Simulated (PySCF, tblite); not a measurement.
# C2H8AsBO2: geometry, infrared bands and NMR shifts

Aim: predict the infrared bands and NMR shifts of C2H8AsBO2 (`O=CCO[BH2-][AsH3+]`).

Computed with tblite 0.8.0 and PySCF 2.14.0, with density-fitted response routines of our own, on a single molecule in the gas phase. Atoms count from 0, in the outputs and in this text.

### Step 1. The starting structure

14 atoms, charge 0, multiplicity 1; geometry from: force field or distance geometry start.

Bonds of the start (Å): O0–C1 1.23, C1–C2 1.50, C2–O3 1.40, O3–B4 1.48, B4–As5 2.04, C1–H6 1.08, C2–H7 1.11, C2–H8 1.12, B4–H9 1.19, B4–H10 1.20, As5–H11 1.56, As5–H12 1.56, As5–H13 1.56.

### Step 2. Optimising the geometry with GFN2-xTB

What the job is given:

```
{"job": {"kind": "relax", "xc": "GFN2-xTB", "basis": "xTB"}, "charge": 0, "multiplicity": 1}
O     -2.530100     0.276200     2.004700
C     -2.580600     0.298000     0.775800
C     -1.486700    -0.370900    -0.006200
O     -0.268300     0.275700     0.259700
B      0.822500    -0.383000    -0.498700
As     2.585900     0.562300    -0.087300
H     -3.400200     0.788000     0.276400
H     -1.463500    -1.440000     0.280800
H     -1.753900    -0.277900    -1.087900
H      0.926800    -1.531300    -0.195900
H      0.617500    -0.291100    -1.680500
H      3.578300    -0.260400    -0.971700
H      2.262500     2.019000    -0.548100
H      2.689200     0.334900     1.456800
```

On the command line:

```
$ OMP_NUM_THREADS=1 python probes_run.py task.json out
```

One launch serves the whole session: the jobs run in the order shown.

The log of the run:

```text
step      E/eV     max force
  0    -544.34702    3.454
  1    -544.54201    4.007
  2    -544.84539    1.342
  3    -545.24494    1.618
  4    -545.39779    1.372
  5    -545.52608    0.668
  6    -545.56589    0.533
  7    -545.64435    0.889
  8    -545.71160    1.107
  9    -545.75547    0.628
 10    -545.77111    0.356
 11    -545.78143    0.299
 12    -545.78951    0.295
 13    -545.79635    0.217
 14    -545.80242    0.199
 15    -545.80771    0.188
 16    -545.81271    0.217
 17    -545.81788    0.203
 18    -545.82253    0.167
 19    -545.82600    0.151
 20    -545.82838    0.118
 21    -545.83007    0.133
 22    -545.83167    0.110
 23    -545.83331    0.113
 24    -545.83500    0.099
 25    -545.83723    0.146
 26    -545.84101    0.183
 27    -545.84719    0.211
 28    -545.85518    0.365
 29    -545.86365    0.350
 30    -545.87085    0.233
 31    -545.87716    0.267
 32    -545.88545    0.213
 33    -545.88739    1.166
 34    -545.90215    0.366
 35    -545.90929    0.321
 36    -545.91980    0.871
 37    -545.92800    0.228
 38    -545.93452    0.206
 39    -545.94682    1.036
 40    -545.95571    0.232
 41    -545.96236    0.242
 42    -545.98702    1.123
 43    -546.01108    0.358
 44    -546.03676    0.477
 45    -546.05684    0.459
 46    -546.07119    0.284
 47    -546.07905    0.616
 48    -546.09009    0.328
 49    -546.09682    0.304
 50    -546.11166    0.484
 51    -546.11853    0.288
 52    -546.13054    0.237
 53    -546.14018    0.286
 54    -546.15146    0.368
 55    -546.16983    0.482
 56    -546.18544    0.581
 57    -546.17546    0.779
 58    -546.22843    0.390
 59    -546.24865    0.423
 60    -546.29795    0.831
 61    -546.32242    0.698
 62    -546.36343    0.392
 63    -546.38850    0.382
 64    -546.41128    0.429
 65    -546.43468    0.443
 66    -546.46291    0.513
 67    -546.48813    0.405
 68    -546.50823    0.338
 69    -546.52728    0.380
 70    -546.55777    0.525
 71    -546.57988    0.684
 72    -546.60508    0.493
 73    -546.62104    1.305
 74    -546.63260    0.505
 75    -546.64980    0.374
 76    -546.67361    1.016
 77    -546.68629    0.464
 78    -546.70320    0.416
 79    -546.71554    0.234
 80    -546.72348    0.223
 81    -546.73430    0.216
 82    -546.75164    0.192
 83    -546.75976    0.288
 84    -546.76829    0.267
 85    -546.77453    0.170
 86    -546.77834    0.130
 87    -546.78083    0.139
 88    -546.78436    0.135
 89    -546.78709    0.139
 90    -546.78968    0.103
 91    -546.79145    0.100
 92    -546.79273    0.091
 93    -546.79374    0.092
 94    -546.79491    0.090
 95    -546.79662    0.080
 96    -546.79874    0.114
 97    -546.80055    0.116
 98    -546.80153    0.069
 99    -546.80203    0.043
100    -546.80253    0.061
101    -546.80329    0.109
102    -546.80454    0.175
103    -546.80642    0.219
104    -546.80865    0.195
105    -546.81067    0.110
106    -546.81205    0.071
107    -546.81297    0.096
108    -546.81405    0.141
109    -546.81547    0.189
110    -546.81744    0.225
111    -546.81951    0.211
112    -546.82103    0.131
113    -546.82175    0.058
114    -546.82199    0.045
115    -546.82214    0.043
116    -546.82236    0.043
117    -546.82270    0.055
118    -546.82315    0.064
119    -546.82346    0.045
120    -546.82368    0.035
121    -546.82388    0.034
122    -546.82412    0.054
123    -546.82443    0.064
124    -546.82477    0.049
125    -546.82506    0.039
126    -546.82525    0.024
127    -546.82536    0.025
128    -546.82545    0.026
129    -546.82558    0.028
130    -546.82584    0.040
131    -546.82640    0.061
132    -546.82770    0.103
133    -546.83031    0.201
134    -546.83323    0.261
135    -546.83868    0.124
136    -546.82305    0.608
137    -546.84145    0.244
138    -546.84233    0.370
139    -546.84591    0.165
140    -546.84577    0.158
141    -546.84799    0.112
142    -546.84855    0.057
143    -546.84909    0.047
144    -546.84931    0.025
145    -546.84939    0.047
146    -546.84955    0.033
147    -546.84978    0.031
148    -546.84996    0.029
149    -546.85004    0.020
150    -546.85010    0.018
151    -546.85013    0.016
152    -546.85017    0.018
153    -546.85023    0.029
154    -546.85032    0.038
155    -546.85048    0.043
156    -546.85069    0.035
157    -546.85093    0.028
158    -546.85117    0.041
159    -546.85138    0.065
160    -546.85139    0.053
161    -546.85165    0.096
162    -546.85173    0.058
163    -546.85183    0.053
164    -546.85190    0.035
165    -546.85201    0.027
166    -546.85214    0.025
167    -546.85225    0.030
168    -546.85237    0.032
169    -546.85252    0.033
170    -546.85272    0.038
171    -546.85291    0.032
172    -546.85304    0.022
173    -546.85310    0.015
174    -546.85311    0.011
175    -546.85312    0.005
```

Step by step: (not every step is listed)

```
step  energy from step 0 (eV)  largest force (eV/Å)
   0                   0.0000                3.4542
   1                  -0.1950                4.0074
   2                  -0.4984                1.3417
   3                  -0.8979                1.6181
   4                  -1.0508                1.3719
   5                  -1.1791                0.6678
   6                  -1.2189                0.5335
   7                  -1.2973                0.8891
   8                  -1.3646                1.1066
  24                  -1.4880                0.0988
  40                  -1.6087                0.2322
  56                  -1.8384                0.5807
  72                  -2.2581                0.4927
  88                  -2.4373                0.1354
 104                  -2.4616                0.1951
 120                  -2.4767                0.0354
 136                  -2.4760                0.6075
 152                  -2.5032                0.0184
 168                  -2.5053                0.0321
 170                  -2.5057                0.0381
 171                  -2.5059                0.0318
 172                  -2.5060                0.0224
 173                  -2.5061                0.0146
 174                  -2.5061                0.0108
 175                  -2.5061                0.0055
```

Distances of close pairs at the start and the end, largest changes first:

```csv
bond,before (Å),after (Å),change (Å)
B4–As5,2.043,3.134,+1.092
O3–B4,1.483,1.331,-0.152
As5–H13,1.564,1.487,-0.078
As5–H12,1.562,1.495,-0.067
As5–H11,1.563,1.511,-0.052
O0–C1,1.230,1.195,-0.035
C1–H6,1.078,1.109,+0.031
B4–H10,1.203,1.181,-0.022
```

The end geometry stands in the next job.

### Step 3. Infrared spectrum with GFN2-xTB

What the job is given:

```
{"job": {"kind": "ir", "xc": "GFN2-xTB", "basis": "xTB"}, "charge": 0, "multiplicity": 1}
O     -0.678616     1.316317     0.808292
C     -1.651750     0.711326     0.468449
C     -1.669640    -0.703645    -0.054450
O     -0.407790    -1.304171    -0.039690
B      0.418870    -1.311212    -1.082549
As     2.030407     1.055127     0.193079
H     -2.661610     1.167245     0.505858
H     -2.346293    -1.295530     0.576710
H     -2.091609    -0.663484    -1.070551
H      1.432342    -1.872727    -0.914698
H      0.112736    -0.855403    -2.127878
H      3.537993     1.102113     0.286055
H      1.985212     2.343278     0.950176
H      1.989071     0.310292     1.479030
```

The log of the run:

```text
mode    cm-1     km/mol
  1     -20.6      9.95
  2      33.6      5.81
  3      61.3      1.43
  4     110.0      0.14
  5     125.2      3.72
  6     165.7      9.69
  7     200.3      1.18
  8     245.4      4.01
  9     253.1      6.90
 10     373.6      6.69
 11     496.7      0.96
 12     697.1      8.35
 13     725.0     26.92
 14     874.7    116.31
 15     881.6    115.49
 16     949.1     41.19
 17     998.3    207.71
 18    1004.8     58.87
 19    1034.6    121.57
 20    1038.9     46.45
 21    1043.6    100.00
 22    1168.7      8.10
 23    1194.5     10.13
 24    1276.7     24.87
 25    1318.0    174.40
 26    1347.6     17.87
 27    1401.5     21.35
 28    1790.2    297.99
 29    1874.5    809.07
 30    1971.2    698.62
 31    2026.5    576.36
 32    2532.4    141.47
 33    2634.9    125.10
 34    2751.8    122.66
 35    2858.2     16.89
 36    2902.1     14.94
```

The strongest bands and the atoms that carry them (share of the mass-weighted mode):

| cm⁻¹ | km/mol | atoms |
| --- | --- | --- |
| 998 | 207.7 | H13 34 %, H12 29 %, H11 23 % |
| 1318 | 174.4 | B4 40 %, O3 34 % |
| 1790 | 298.0 | C1 59 %, O0 39 % |
| 1874 | 809.1 | H11 98 % |
| 1971 | 698.6 | H12 97 % |
| 2026 | 576.4 | H13 97 % |
| 2532 | 141.5 | H10 92 % |
| 2635 | 125.1 | H9 90 % |

The optimised geometry no longer has the bonds of the starting formula, so what follows describes that rearranged structure.

### Step 4. Nuclear shieldings: PBE0/pcSseg-1

Settings changed since step 3:

```diff
@@ -1,2 +1,2 @@
-{"job": {"kind": "ir", "xc": "GFN2-xTB", "basis": "xTB"}, "charge": 0, "multiplicity": 1}
+{"job": {"kind": "nmr", "xc": "PBE0", "basis": "pcSseg-1"}, "charge": 0, "multiplicity": 1}
 O     -0.678616     1.316317     0.808292
```

With the program's defaults for keys left out, this is: GIAO PBE0/pcSseg-1 NMR shielding, non-relativistic, gas phase.

The log of the run:

```text
coarse grid: 53008 points
cycle   1  E = -2491.1787345598  dE = -1.885e-01  |g| = 1.117e+00  |ddm| = 3.166e+00
cycle   2  E = -2490.6616918957  dE =  5.170e-01  |g| = 1.921e+00  |ddm| = 2.387e+00
cycle   3  E = -2491.3304237998  dE = -6.687e-01  |g| = 3.281e-01  |ddm| = 1.952e+00
cycle   4  E = -2491.3464234205  dE = -1.600e-02  |g| = 1.106e-01  |ddm| = 2.460e-01
cycle   5  E = -2491.3479463758  dE = -1.523e-03  |g| = 4.251e-02  |ddm| = 1.021e-01
cycle   6  E = -2491.3482550288  dE = -3.087e-04  |g| = 7.255e-03  |ddm| = 3.078e-02
cycle   7  E = -2491.3482615127  dE = -6.484e-06  |g| = 1.523e-03  |ddm| = 7.092e-03
final grid: 112096 points
cycle   8  E = -2491.3483279004  dE =  6.241e-07  |g| = 2.563e-03  |ddm| = 4.502e-03
cycle   9  E = -2491.3483247476  dE =  3.153e-06  |g| = 4.944e-03  |ddm| = 5.565e-03
cycle  10  E = -2491.3483290662  dE = -4.319e-06  |g| = 4.540e-04  |ddm| = 3.496e-03
cycle  11  E = -2491.3483291009  dE = -3.478e-08  |g| = 3.743e-05  |ddm| = 4.174e-04
cycle  12  E = -2491.3483291013  dE = -3.524e-10  |g| = 6.934e-06  |ddm| = 5.067e-05
converged SCF energy = -2491.3483291013

GIAO shielding tensors (ppm)
atom      isotropic    diamagn.    paramagn.     s11        s22        s33       span
  0 O     -345.843     404.809    -750.652   -957.257   -449.979    369.708   1326.964
  1 C      -15.472     248.159    -263.631   -112.892    -21.878     88.354    201.245
  2 C      102.210     249.476    -147.266     64.725     92.691    149.214     84.489
  3 O      148.099     396.138    -248.038    -47.630    139.121    352.807    400.437
  4 B       57.011     196.000    -138.990     26.097     43.028    101.907     75.810
  5 As    1941.213    2876.202    -934.990   1865.483   1955.453   2002.702    137.220
  6 H       22.034      27.033      -4.999     20.803     20.966     24.333      3.530
  7 H       26.524      27.976      -1.452     23.032     25.556     30.983      7.951
  8 H       27.042      29.583      -2.541     24.845     25.764     30.516      5.671
  9 H       26.572      31.267      -4.695     24.174     25.918     29.624      5.450
 10 H       26.604      31.127      -4.523     23.879     26.719     29.213      5.334
 11 H       29.526      28.738       0.787     22.479     23.327     42.771     20.293
 12 H       28.997      29.358      -0.361     21.763     23.479     41.750     19.987
 13 H       29.384      30.511      -1.127     23.369     24.149     40.634     17.265
```

Run time: 40 s. Hardware: 1 thread of Arm Neoverse N1, shared host; peak memory 0.82 GiB.

The references, computed at this level on geometries of the same kind, shield at (ppm): 1H TMS 31.72, 13C TMS 186.9, 17O H2O 336.1, 11B BF3·OEt2 100.1, 75As AsH3 1989. Their shielding less the atom's gives the shift. The references are single molecules in the gas phase, so shifts against H2O, NH3, PH3, H3PO4 or CFCl3 are not on the usual liquid scales and can be off by tens of ppm. Shifts against hydride references such as AlH4− lie on their own scale. Each atom is listed at this fixed geometry, with no averaging over motion; a spectrum would average atoms that exchange fast.

```csv
atoms,σ (ppm),δ (ppm)
C1,-15.5,202.4
C2,102.2,84.7
H6,22.03,9.68
H7,26.52,5.19
H9,26.57,5.15
H10,26.60,5.11
H8,27.04,4.68
H12,29.00,2.72
H13,29.38,2.33
H11,29.53,2.19
O0,-345.8,681.9
O3,148.1,188.0
B4,57.0,43.1
As5,1941,47
```

The run also stored atomic charges by several schemes (e):

| atoms | Mulliken | IAO | Hirshfeld | ESP fit |
| --- | --- | --- | --- | --- |
| O0 | -0.35 | -0.36 | -0.17 | -0.37 |
| C1 | 0.23 | 0.26 | 0.14 | 0.39 |
| C2 | 0.04 | -0.10 | 0.01 | 0.09 |
| O3 | -0.46 | -0.35 | -0.15 | -0.32 |
| B4 | 0.27 | 0.11 | 0.13 | 0.32 |
| As5 | -0.14 | 0.12 | 0.11 | -0.07 |

Mayer bond orders: O0–C1 2.01, C1–C2 0.96, C2–O3 0.91, O3–B4 1.20, B4–As5 0.07.

### Step 5. Summary of results

| quantity | value |
| --- | --- |
| strongest single infrared mode (GFN2-xTB) | 1874 cm⁻¹, 809 km/mol |
| zero-point energy (GFN2-xTB) | 57.7 kcal/mol |
| 13C shifts against TMS (PBE0/pcSseg-1) | 202.4, 84.7 ppm |
| 1H shifts against TMS (PBE0/pcSseg-1) | 9.68, 5.19, 5.15, 5.11, 4.68, 2.72, 2.33, 2.19 ppm |
| 17O shifts against H2O (PBE0/pcSseg-1) | 681.9, 188.0 ppm |
| 11B shifts against BF3·OEt2 (PBE0/pcSseg-1) | 43.1 ppm |
| 75As shifts against AsH3 (PBE0/pcSseg-1) | 47 ppm |

The optimisation took 175 steps and gained 2.506 eV; among the close pairs (by a distance rule), B4–As5 changed most, from 2.043 to 3.134 Å. The lowest mode is imaginary (21i cm⁻¹), so the xTB geometry is not a minimum. The strongest single mode, at 1874 cm⁻¹, moves mainly H11. Unscaled tight-binding wavenumbers are off by several per cent, some by more. Its intensities can rank the bands wrongly. The structure rearranged or came apart on optimisation; the results belong to the end geometry, not to the formula as drawn. Shifts at one fixed geometry are not the observed spectrum, which averages over the motion. At PBE0/pcSseg-1: The largest span, 1327 ppm, is at O0, where the paramagnetic term is -751 ppm. Spin-orbit coupling is left out, which matters for shieldings and couplings at and beside the heavy atoms.
